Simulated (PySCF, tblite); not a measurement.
**C₃H₆BrNSi₂: geometry, infrared bands and NMR shifts**

Aim: predict the infrared bands and NMR shifts of C₃H₆BrNSi₂ (`C#C[Si@@]1(Br)CN[SiH2]1`).

Programs: tblite 0.8.0 and PySCF 2.14.0, with density-fitted response routines of our own. Each step states its level of theory. These are calculated values for one molecule in the gas phase, unless marked as measured. Atoms count from 0, in the outputs and in this text.

### Step 1. The molecule as given

13 atoms, charge 0, multiplicity 1; geometry from: force field or distance geometry start.

Bonds of the start (Å): C0–C1 1.24, C1–Si2 1.79, Si2–Br3 2.26, Si2–C4 1.85, C4–N5 1.41, N5–Si6 1.73, Si6–Si2 2.21, C0–H7 1.07, C4–H8 1.09, C4–H9 1.13, N5–H10 1.02, Si6–H11 1.45, Si6–H12 1.47.

### Step 2. Relaxing the molecule with GFN2-xTB

What the job is given:

```
{"job": {"kind": "relax", "xc": "GFN2-xTB", "basis": "xTB"}, "charge": 0, "multiplicity": 1}
C      3.144700     0.083800     0.137600
C      1.965000     0.044000    -0.239000
Si     0.258200    -0.029700    -0.789400
Br    -0.008300     0.068600    -3.030000
C     -0.765800    -1.294300     0.097700
N     -1.535700    -0.270100     0.696900
Si    -1.058600     1.348900     0.337900
H      4.166600     0.138800     0.448600
H     -0.168700    -1.828100     0.842400
H     -1.338900    -1.953900    -0.611600
H     -2.404300    -0.503900     1.188300
H     -1.908700     2.153700    -0.520100
H     -0.349800     2.042700     1.422800
```

The run is started by

```bash
$ OMP_NUM_THREADS=1 python probes_run.py task.json out
```

One launch serves the whole session: the jobs run in the order shown.

Log:

```text
step      E/eV     max force
  0    -540.67623    4.844
  1    -540.61036   10.923
  2    -540.97974    1.601
  3    -541.04657    0.995
  4    -541.10757    0.740
  5    -541.18055    0.864
  6    -541.20668    0.494
  7    -541.23829    0.438
  8    -541.26068    0.502
  9    -541.28589    0.564
 10    -541.30500    0.418
 11    -541.32140    0.352
 12    -541.33233    0.363
 13    -541.33974    0.267
 14    -541.34610    0.241
 15    -541.35231    0.227
 16    -541.35748    0.244
 17    -541.36128    0.163
 18    -541.36450    0.134
 19    -541.36852    0.171
 20    -541.37327    0.192
 21    -541.37730    0.145
 22    -541.37995    0.139
 23    -541.38212    0.144
 24    -541.38489    0.171
 25    -541.38883    0.220
 26    -541.39299    0.208
 27    -541.39577    0.143
 28    -541.39693    0.084
 29    -541.39764    0.062
 30    -541.39848    0.075
 31    -541.39927    0.083
 32    -541.39986    0.064
 33    -541.40025    0.042
 34    -541.40054    0.043
 35    -541.40082    0.051
 36    -541.40119    0.059
 37    -541.40170    0.064
 38    -541.40225    0.064
 39    -541.40277    0.067
 40    -541.40327    0.057
 41    -541.40387    0.062
 42    -541.40467    0.089
 43    -541.40554    0.088
 44    -541.40618    0.066
 45    -541.40661    0.065
 46    -541.40706    0.065
 47    -541.40777    0.080
 48    -541.40843    0.065
 49    -541.40886    0.047
 50    -541.40917    0.045
 51    -541.40950    0.054
 52    -541.40993    0.055
 53    -541.41029    0.057
 54    -541.41051    0.051
 55    -541.41067    0.031
 56    -541.41086    0.037
 57    -541.41108    0.057
 58    -541.41133    0.083
 59    -541.41159    0.081
 60    -541.41188    0.054
 61    -541.41221    0.052
 62    -541.41252    0.048
 63    -541.41271    0.068
 64    -541.41285    0.058
 65    -541.41298    0.030
 66    -541.41304    0.019
 67    -541.41307    0.014
 68    -541.41309    0.023
 69    -541.41312    0.021
 70    -541.41316    0.027
 71    -541.41321    0.025
 72    -541.41325    0.014
 73    -541.41327    0.014
 74    -541.41327    0.007
```

Step by step: (not every step is listed) (the energy doesn't fall at every step)

| step | energy from step 0 (eV) | largest force (eV/Å) |
| --- | --- | --- |
| 0 | 0.0000 | 4.8435 |
| 1 | 0.0659 | 10.9227 |
| 2 | -0.3035 | 1.6015 |
| 3 | -0.3703 | 0.9953 |
| 4 | -0.4313 | 0.7402 |
| 5 | -0.5043 | 0.8635 |
| 6 | -0.5304 | 0.4935 |
| 7 | -0.5621 | 0.4381 |
| 8 | -0.5844 | 0.5018 |
| 14 | -0.6699 | 0.2405 |
| 20 | -0.6970 | 0.1923 |
| 26 | -0.7168 | 0.2085 |
| 32 | -0.7236 | 0.0635 |
| 38 | -0.7260 | 0.0635 |
| 44 | -0.7299 | 0.0658 |
| 50 | -0.7329 | 0.0447 |
| 56 | -0.7346 | 0.0374 |
| 62 | -0.7363 | 0.0483 |
| 68 | -0.7369 | 0.0226 |
| 69 | -0.7369 | 0.0215 |
| 70 | -0.7369 | 0.0269 |
| 71 | -0.7370 | 0.0247 |
| 72 | -0.7370 | 0.0145 |
| 73 | -0.7370 | 0.0145 |
| 74 | -0.7370 | 0.0066 |

Distances of close pairs at the start and the end, largest changes first:

| bond | before (Å) | after (Å) | change (Å) |
| --- | --- | --- | --- |
| Si2–Si6 | 2.215 | 2.326 | +0.112 |
| Si2–C4 | 1.853 | 1.928 | +0.075 |
| C1–Si2 | 1.795 | 1.850 | +0.056 |
| C4–N5 | 1.414 | 1.460 | +0.045 |
| C0–C1 | 1.239 | 1.203 | -0.036 |
| C4–H9 | 1.125 | 1.095 | -0.030 |
| N5–H10 | 1.025 | 1.006 | -0.019 |
| C0–H7 | 1.070 | 1.052 | -0.017 |

The final coordinates are the input of the step that follows.

### Step 3. Vibrational analysis with GFN2-xTB

What the job is given:

```
{"job": {"kind": "ir", "xc": "GFN2-xTB", "basis": "xTB"}, "charge": 0, "multiplicity": 1}
C      3.323058    -0.100778    -0.004790
C      2.155756    -0.019757    -0.283781
Si     0.377570     0.187686    -0.751703
Br     0.391131    -0.085430    -2.997599
C     -0.728772    -1.154507     0.080381
N     -1.593298    -0.209335     0.780939
Si    -1.259184     1.418318     0.352053
H      4.341749    -0.189242     0.244106
H     -0.215840    -1.816337     0.783754
H     -1.296967    -1.786664    -0.610015
H     -2.342850    -0.590128     1.333424
H     -2.294783     2.097521    -0.435149
H     -0.861958     2.249140     1.490652
```

Log:

```text
mode    cm-1     km/mol
  1      61.0      0.30
  2      77.6      1.21
  3      82.2      6.42
  4     111.3      9.81
  5     141.9      3.22
  6     244.2     50.25
  7     261.3      9.59
  8     276.1     10.25
  9     350.8      1.45
 10     431.5     46.44
 11     450.5     63.52
 12     496.1    103.93
 13     526.6      8.20
 14     632.7    398.17
 15     656.6     31.66
 16     676.3     55.86
 17     678.1     30.08
 18     728.9     29.33
 19     767.7     57.74
 20     799.1    271.39
 21     869.6    154.33
 22    1073.5     26.14
 23    1130.4      9.91
 24    1167.8     33.01
 25    1326.3     32.61
 26    1494.5      3.59
 27    2190.4    424.91
 28    2193.2      8.01
 29    2225.4    297.47
 30    2895.0     64.02
 31    2931.6     39.51
 32    3353.8      0.28
 33    3477.5     10.12
```

Which atoms move in the most intense modes:

| cm⁻¹ | km/mol | atoms |
| --- | --- | --- |
| 450 | 63.5 | H10 31 %, Si6 18 %, N5 14 %, H11 13 % |
| 496 | 103.9 | Si2 59 % |
| 633 | 398.2 | H11 39 %, H12 39 %, Si6 12 % |
| 799 | 271.4 | H11 44 %, H12 42 % |
| 870 | 154.3 | N5 41 %, Si6 31 % |
| 2190 | 424.9 | H11 79 %, H12 12 % |
| 2225 | 297.5 | H12 84 %, H11 14 % |
| 2895 | 64.0 | H9 69 %, H8 22 % |

### Step 4. Nuclear shieldings: PBE0/pcSseg-1

Settings changed since step 3:

```diff
@@ -1,2 +1,2 @@
-{"job": {"kind": "ir", "xc": "GFN2-xTB", "basis": "xTB"}, "charge": 0, "multiplicity": 1}
+{"job": {"kind": "nmr", "xc": "PBE0", "basis": "pcSseg-1"}, "charge": 0, "multiplicity": 1}
 C      3.323058    -0.100778    -0.004790
```

Method: GIAO PBE0/pcSseg-1 NMR shielding, non-relativistic, gas phase.

Log:

```text
coarse grid: 55648 points
cycle   1  E = -3324.6713279189  dE = -3.887e-01  |g| = 8.331e-01  |ddm| = 3.683e+00
cycle   2  E = -3324.6416338947  dE =  2.969e-02  |g| = 6.960e-01  |ddm| = 1.267e+00
cycle   3  E = -3324.7281507995  dE = -8.652e-02  |g| = 2.451e-01  |ddm| = 9.332e-01
cycle   4  E = -3324.7408046366  dE = -1.265e-02  |g| = 5.463e-02  |ddm| = 2.691e-01
cycle   5  E = -3324.7413478276  dE = -5.432e-04  |g| = 2.422e-02  |ddm| = 6.885e-02
cycle   6  E = -3324.7414790676  dE = -1.312e-04  |g| = 9.788e-03  |ddm| = 2.267e-02
cycle   7  E = -3324.7415022978  dE = -2.323e-05  |g| = 1.230e-03  |ddm| = 7.918e-03
cycle   8  E = -3324.7415026089  dE = -3.112e-07  |g| = 3.169e-04  |ddm| = 1.546e-03
final grid: 113776 points
cycle   9  E = -3324.7415224952  dE = -9.784e-09  |g| = 4.190e-04  |ddm| = 1.491e-03
cycle  10  E = -3324.7415224464  dE =  4.880e-08  |g| = 6.297e-04  |ddm| = 1.045e-03
cycle  11  E = -3324.7415225275  dE = -8.113e-08  |g| = 1.445e-04  |ddm| = 5.669e-04
cycle  12  E = -3324.7415225327  dE = -5.179e-09  |g| = 1.331e-05  |ddm| = 1.194e-04
cycle  13  E = -3324.7415225328  dE = -4.411e-11  |g| = 4.641e-06  |ddm| = 1.967e-05
converged SCF energy = -3324.7415225328

GIAO shielding tensors (ppm)
atom      isotropic    diamagn.    paramagn.     s11        s22        s33       span
  0 C       78.686     260.014    -181.329      0.241      7.490    228.325    228.084
  1 C       97.243     258.343    -161.101     -7.909      6.566    293.072    300.981
  2 Si     338.326     877.310    -538.984    277.811    358.157    379.009    101.198
  3 Br    2536.931    3124.034    -587.102   2296.828   2497.129   2816.836    520.008
  4 C      128.422     250.710    -122.288     99.791    123.849    161.627     61.836
  5 N      250.642     323.680     -73.038    202.625    232.118    317.183    114.558
  6 Si     363.311     878.580    -515.269    290.017    346.134    453.783    163.766
  7 H       29.194      32.619      -3.425     24.401     24.591     38.589     14.187
  8 H       27.762      30.970      -3.207     23.780     27.090     32.417      8.637
  9 H       27.878      30.213      -2.335     24.014     27.437     32.183      8.169
 10 H       31.818      31.169       0.648     21.758     29.236     44.460     22.702
 11 H       25.975      27.659      -1.684     23.204     23.391     31.331      8.127
 12 H       26.019      28.052      -2.034     22.822     23.651     31.583      8.761
```

It took 58 s on 1 thread of Arm Neoverse N1, shared host; peak memory 0.78 GiB.

The references, computed at this level on geometries of the same kind, shield at (ppm): ¹H TMS 31.72, ¹³C TMS 186.9, ²⁹Si TMS 349.2, ¹⁵N NH3 267.7, ⁷⁹Br HBr 2622. Their shielding less the atom's gives the shift. The references are single molecules in the gas phase, so shifts against H2O, NH3, PH3, H3PO4 or CFCl3 are not on the usual liquid scales and can be off by tens of ppm.

| atoms | environment | σ (ppm) | δ (ppm) | δ scaled to CDCl3 |
| --- | --- | --- | --- | --- |
| C0 | terminal alkyne carbon | 78.7 | 108.2 | 103.7 |
| C1 | alkyne carbon | 97.2 | 89.7 | 85.6 |
| C4 | sp3 CH2 bonded to N and Si | 128.4 | 58.5 | 55.2 |
| H11 | hydrogen on a silicon bonded to N, Si, in a 4-membered ring | 25.98 | 5.74 | – |
| H12 | hydrogen on a silicon bonded to N, Si, in a 4-membered ring | 26.02 | 5.70 | – |
| H8 | hydrogen on an sp3 CH2 bonded to N and Si | 27.76 | 3.95 | 3.83 |
| H9 | hydrogen on an sp3 CH2 bonded to N and Si | 27.88 | 3.84 | 3.72 |
| H7 | hydrogen on a terminal alkyne carbon | 29.19 | 2.52 | 2.48 |
| H10 | hydrogen on a nitrogen bonded to C, Si, in a 4-membered ring | 31.82 | -0.10 | – |
| Si2 | silicon bonded to 2 C, Br, Si, in a 4-membered ring | 338.3 | 10.8 | – |
| Si6 | silicon bonded to N, Si, 2 H, in a 4-membered ring | 363.3 | -14.2 | – |
| Br3 | bromine bonded to Si | 2537 | 85 | – |
| N5 | nitrogen bonded to C, Si, H, in a 4-membered ring | 250.6 | 17.1 | – |

The scaled column applies a straight-line fit of computed shieldings to shifts measured in CDCl3, with any fitted terms for Cl, Br or S neighbours (root-mean-square error 0.16 ppm for H, 1.9 ppm for C).

The run also stored atomic charges by several schemes (e):

```
atoms  Mulliken    IAO  Hirshfeld  ESP fit
   C0     -0.19  -0.17      -0.07    -0.43
   C1     -0.17  -0.32      -0.16     0.08
  Si2      0.69   0.71       0.30    -0.03
  Br3     -0.37  -0.25      -0.13    -0.12
   C4     -0.25  -0.41      -0.12    -0.03
   N5     -0.67  -0.67      -0.25    -0.65
  Si6      0.60   0.64       0.30     0.64
```

Mayer bond orders: C0–C1 2.53, C1–Si2 0.91, Si2–Br3 0.88, Si2–C4 0.85, C4–N5 0.94, N5–Si6 1.06, Si6–Si2 0.89.

Ring of atoms Si2, C4, N5, Si6: NICS(0) -2.7, NICS(1) -0.9, NICS(1)zz 2.9 ppm (means of both faces).

### Step 5. Results

```
                                 quantity                                    value
strongest single infrared mode (GFN2-xTB)                    2190 cm⁻¹, 425 km/mol
             zero-point energy (GFN2-xTB)                            49.7 kcal/mol
   ¹³C shifts against TMS (PBE0/pcSseg-1)                    108.2, 89.7, 58.5 ppm
    ¹H shifts against TMS (PBE0/pcSseg-1)  5.74, 5.70, 3.95, 3.84, 2.52, -0.10 ppm
  ²⁹Si shifts against TMS (PBE0/pcSseg-1)                          10.8, -14.2 ppm
  ⁷⁹Br shifts against HBr (PBE0/pcSseg-1)                                   85 ppm
   ¹⁵N shifts against NH3 (PBE0/pcSseg-1)                                 17.1 ppm
```

The optimisation took 74 steps and gained 0.737 eV; among the close pairs (by a distance rule), Si2–Si6 changed most, from 2.215 to 2.326 Å. No mode is imaginary among the 33: a minimum at this level. GFN2-xTB is a fitted tight-binding method: band positions and strengths are rough. Its intensities can rank the bands wrongly. At PBE0/pcSseg-1: The largest span, 520 ppm, is at Br3, where the paramagnetic term is -587 ppm. Spin-orbit coupling is left out, which matters for shieldings and couplings at and beside the heavy atoms.
